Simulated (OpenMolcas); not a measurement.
# One shape, several levels: triplet SnSiH4ClF

Aim: a comparison of 6 runs (UHF/def2-SVP, U-revPBE/def2-SVP, UBHLYP/def2-SVP, UM06-2X/def2-SVP, UTPSS/def2-SVP, ROMP2/def2-SVP) of triplet SnSiH4ClF. 

Program for the calculation: OpenMolcas 26.06.

1 further run of the same task is left out (set aside as unsound or not needed).

## 1. The molecule

SnSiH4ClF: 8 atoms, total charge 0, spin state triplet. SMILES of the parent species: `[F][SnH]([SiH3])[Cl]`. The shape is that of a PBE0-D4/def2-TZVP optimisation. That shape belongs to the parent species and isn't relaxed for this state.

Bond lengths: F1–Sn2 1.922 Å, Sn2–Si3 2.562 Å, Sn2–Cl4 2.326 Å, Sn2–H5 1.703 Å, Si3–H6 1.483 Å, Si3–H7 1.483 Å, Si3–H8 1.481 Å. Some angles: F1–Sn2–Si3 106.4°, F1–Sn2–Cl4 104.0°, Si3–Sn2–Cl4 108.4°, F1–Sn2–H5 104.3°, Si3–Sn2–H5 125.0°, Cl4–Sn2–H5 106.7°, Sn2–Si3–H6 108.7°, Sn2–Si3–H7 107.9°, Sn2–Si3–H8 107.4°, H6–Si3–H7 110.5°.

## 2. The energy at UHF/def2-SVP (core potential) (run 1)

The input, geom.xyz:

```xyz
8

F     -2.164400     1.207300     0.065000
Sn    -0.491100     0.743900    -0.760400
Si     0.772400    -0.710700     0.928600
Cl    -1.103700    -0.588800    -2.566200
H      0.081000     2.212200    -1.406000
H      1.077500     0.107800     2.127500
H      2.025400    -1.174900     0.284900
H     -0.104900    -1.854000     1.270900
```

The input, job.inp:

```
&GATEWAY
 BASLIB
 $CurrDir
 COORD
 geom.xyz
 BASIS
 def2-SVP
 GROUP
 NoSym

&SEWARD

&SCF
 UHF
 SPIN
 3
 THRESHOLDS
 1e-10 1e-07 1e-07 1e-05
 PRORBITALS
 0
```

The basis set def2-SVP is read from a file made from the Basis Set Exchange's data (not shown).

On the command line:

```console
$ export MOLCAS_MEM=1860
$ pymolcas job.inp > job.log
```

Standard output:

```text
--- Start Module: gateway ---
[...]
--- Stop Module: gateway /rc=_RC_ALL_IS_WELL_ ---
--- Start Module: seward ---
[...]
      Basis functions           96
--- Stop Module: seward /rc=_RC_ALL_IS_WELL_ ---
[...]
--- Start Module: scf ---
[...]
       Convergence after  43 Iterations
[...]
::    Total SCF energy                              -1063.0728028252
[...]
      Total spin, S                                     1.0094237073
[...]
      Total electronic charge=   66.000000
      Total            charge=   -0.000000
[...]
      Dipole Moment (debye):
      Origin of the operator (angstrom)=   -0.5532    0.3446   -0.7354
                   X=  3.5035E+00               Y= -4.2623E-01               Z=  2.2758E+00           Total=  4.1995E+00
      Quadrupole Moment (debye*angstrom):
[...]
--- Stop Module: scf /rc=_RC_ALL_IS_WELL_ ---
[...]
```

It took 25 s on 1 thread of Intel Xeon Platinum 8259CL at 2.50GHz (Skylake/Cascade Lake), shared host; peak memory 0.53 GiB.

## 3. The energy at U-revPBE/def2-SVP (core potential) (run 2)

The input, job.input:

```
&GATEWAY
 BasLib=$CurrDir
 BasisSet
 F.def2-SVP....
 F1 -2.164400 1.207300 0.065000 angstrom
 End of Basis
 BasisSet
 Sn.def2-SVP....
 Sn2 -0.491100 0.743900 -0.760400 angstrom
 End of Basis
 BasisSet
 Si.def2-SVP....
 Si3 0.772400 -0.710700 0.928600 angstrom
 End of Basis
 BasisSet
 Cl.def2-SVP....
 Cl4 -1.103700 -0.588800 -2.566200 angstrom
 End of Basis
 BasisSet
 H.def2-SVP....
 H5 0.081000 2.212200 -1.406000 angstrom
 H6 1.077500 0.107800 2.127500 angstrom
 H7 2.025400 -1.174900 0.284900 angstrom
 H8 -0.104900 -1.854000 1.270900 angstrom
 End of Basis

&SEWARD
 GridInput
 Grid=UltraFine
 End of Grid

&SCF
 UHF
 Spin=3
 KSDFT=revPBE
 Thresholds=1e-10 1e-07 1e-07 1e-05
 PrOrbitals=1 2
```

The basis set def2-SVP is read from a file made from the Basis Set Exchange's data (not shown).

On the command line:

```console
$ export MOLCAS_MEM=1860
$ pymolcas job.input > job.log
```

Standard output:

```text
--- Start Module: gateway ---
[...]
--- Stop Module: gateway /rc=_RC_ALL_IS_WELL_ ---
--- Start Module: seward ---
[...]
      Basis functions           96
--- Stop Module: seward /rc=_RC_ALL_IS_WELL_ ---
[...]
--- Start Module: scf ---
[...]
       Convergence after  34 Iterations
[...]
::    Total KS-DFT energy                           -1065.6615085821
[...]
      Total spin, S                                     1.0016971676
[...]
      Total electronic charge=   66.000000
      Total            charge=   -0.000000
[...]
      Dipole Moment (debye):
      Origin of the operator (angstrom)=   -0.5532    0.3446   -0.7354
                   X=  2.3860E+00               Y= -3.6239E-02               Z=  7.3878E-01           Total=  2.4980E+00
      Quadrupole Moment (debye*angstrom):
[...]
--- Stop Module: scf /rc=_RC_ALL_IS_WELL_ ---
[...]
```

It took 94 s on 1 thread of Intel Xeon Platinum 8259CL at 2.50GHz (Skylake/Cascade Lake), shared host; peak memory 0.53 GiB.

Run 3 isn't shown in full; the table further down has it.

## 4. A single-point energy at UM06-2X/def2-SVP (core potential) (run 4)

geom.xyz is that of step 2.

The input, mol.input:

```
&gateway
  baslib=$CurrDir
  coord=geom.xyz
  basis=def2-SVP
  group=NoSym

&seward
  gridinput
  Grid=UltraFine
  End of Grid

&scf
  uhf
  spin=3
  ksdft=M062X
  thresholds=1e-10 1e-07 1e-07 1e-05
  prorbitals=1 2
```

The basis set def2-SVP is read from a file made from the Basis Set Exchange's data (not shown).

On the command line:

```console
$ export MOLCAS_MEM=1860
$ pymolcas mol.input > mol.log
```

Standard output:

```text
--- Start Module: gateway ---
[...]
--- Stop Module: gateway /rc=_RC_ALL_IS_WELL_ ---
--- Start Module: seward ---
[...]
      Basis functions           96
--- Stop Module: seward /rc=_RC_ALL_IS_WELL_ ---
[...]
--- Start Module: scf ---
[...]
       Convergence after  37 Iterations
[...]
::    Total KS-DFT energy                           -1065.6337915428
[...]
      Total spin, S                                     1.0037455019
[...]
      Total electronic charge=   66.000000
      Total            charge=   -0.000000
[...]
      Dipole Moment (debye):
      Origin of the operator (angstrom)=   -0.5532    0.3446   -0.7354
                   X=  3.0635E+00               Y= -1.7366E-01               Z=  1.7120E+00           Total=  3.5137E+00
      Quadrupole Moment (debye*angstrom):
[...]
--- Stop Module: scf /rc=_RC_ALL_IS_WELL_ ---
[...]
```

Wall time 2.5 min (1 thread of Intel Xeon Platinum 8259CL at 2.50GHz (Skylake/Cascade Lake), shared host); peak memory 0.53 GiB.

Run 5 isn't shown in full; the table further down has it.

## 5. The energy at ROMP2/def2-SVP (core potential) (run 6)

The input, struct.xyz:

```xyz
8

F     -2.164400     1.207300     0.065000
Sn    -0.491100     0.743900    -0.760400
Si     0.772400    -0.710700     0.928600
Cl    -1.103700    -0.588800    -2.566200
H      0.081000     2.212200    -1.406000
H      1.077500     0.107800     2.127500
H      2.025400    -1.174900     0.284900
H     -0.104900    -1.854000     1.270900
```

The input, test.inp:

```
* ClFH4SiSn ROMP2
>>> EXPORT MOLCAS_PRINT=2
&GATEWAY
BasLib
$CurrDir
Coord
struct.xyz
Basis
def2-SVP
Group
NoSym
&SEWARD
&SCF
UHF
Spin
3
Thresholds
1e-10 1e-07 1e-07 1e-05
PrOrbitals
1 1
&RASSCF
FileOrb
$Project.UnaOrb
Spin
3
Nactel
2 0 0
Inactive
32
Ras2
2
OutOrbitals
Canonical
OrbListing
NoCore
&CASPT2
IPEA
0.0
Frozen
15
```

The basis set def2-SVP is read from a file made from the Basis Set Exchange's data (not shown).

On the command line:

```console
$ export MOLCAS_MEM=1860
$ pymolcas test.inp > test.log
```

Standard output:

```text
--- Start Module: gateway ---
[...]
--- Stop Module: gateway /rc=_RC_ALL_IS_WELL_ ---
[...]
      Basis functions           96
[...]
       Convergence after  43 Iterations
[...]
::    Total SCF energy                              -1063.0728028252
[...]
      Total spin, S                                     1.0094237073
[...]
--- Start Module: rasscf ---
[...]
      Number of active orbitals                  2
[...]
      Spin quantum number                      1.0
[...]
      Active orbitals                            2
[...]
      Number of CSFs                             1
[...]
      Number of root(s) required                 1
[...]
      Convergence after 20 iterations
[...]
      printout of CI-coefficients larger than  0.05 for root  1
      energy=   -1063.067649
      conf/sym  11     Coeff  Weight
             1  uu   1.00000 1.00000
      Natural orbitals and occupation numbers for root  1
      sym 1:   1.000000   1.000000
      ************************************************************************************************************************
      *                                                    Final results                                                     *
[...]
::    RASSCF root number  1 Total energy:  -1063.06764870
[...]
      Total electronic charge=   66.000000
      Total            charge=   -0.000000
[...]
      Dipole Moment (debye):
      Origin of the operator (angstrom)=   -0.5532    0.3446   -0.7354
                   X=  3.6961E+00               Y= -6.0482E-01               Z=  2.4428E+00           Total=  4.4715E+00
      Quadrupole Moment (debye*angstrom):
[...]
--- Stop Module: rasscf /rc=_RC_ALL_IS_WELL_ ---
[...]
--- Start Module: caspt2 ---
[...]
 ###    WARNING: User changed nr of frozen orbitals.                         ###
 ###############################################################################
[...]
      E2 (Variational):          -0.5358985431
      Total energy:           -1063.6035472388
[...]
      Reference weight:           0.83600
[...]
::    CASPT2 Root  1     Total energy:  -1063.60354724
[...]
--- Stop Module: caspt2 /rc=_RC_ALL_IS_WELL_ ---
[...]
```

It took 41 s on 1 thread of Intel Xeon Platinum 8259CL at 2.50GHz (Skylake/Cascade Lake), shared host; peak memory 0.53 GiB.

## 6. All runs side by side

```tsv
run	level	integration grid	frozen core orbitals	energy (Eh)	dipole moment (D)	HOMO energy (eV)	⟨S²⟩	wall time
1	UHF/def2-SVP (core potential)	–	–	-1063.072803	4.20	-5.08	2.028	25 s
2	U-revPBE/def2-SVP (core potential)	UltraFine	–	-1065.661509	2.50	-2.23	2.005	94 s
3	UBHLYP/def2-SVP (core potential)	UltraFine	–	-1065.658356	3.36	-3.72	2.017	93 s
4	UM06-2X/def2-SVP (core potential)	UltraFine	–	-1065.633792	3.51	-3.96	2.011	2.5 min
5	UTPSS/def2-SVP (core potential)	UltraFine	–	-1065.768995	2.57	-2.30	2.007	2.4 min
6	ROMP2/def2-SVP (core potential)	–	15	-1063.603547	–	–	–	41 s
```

## 7. Outcome

```
           quantity           value
run 6: total energy  -1063.60355 Eh
```

In words: Over runs 1, 2, 3, 4, 5 the dipole moment (its size) runs from 2.50 D (U-revPBE/def2-SVP) to 4.20 D (UHF/def2-SVP). Totals of different functionals can't be ranked against each other. All runs together took 9.1 min, the longest 2.5 min.
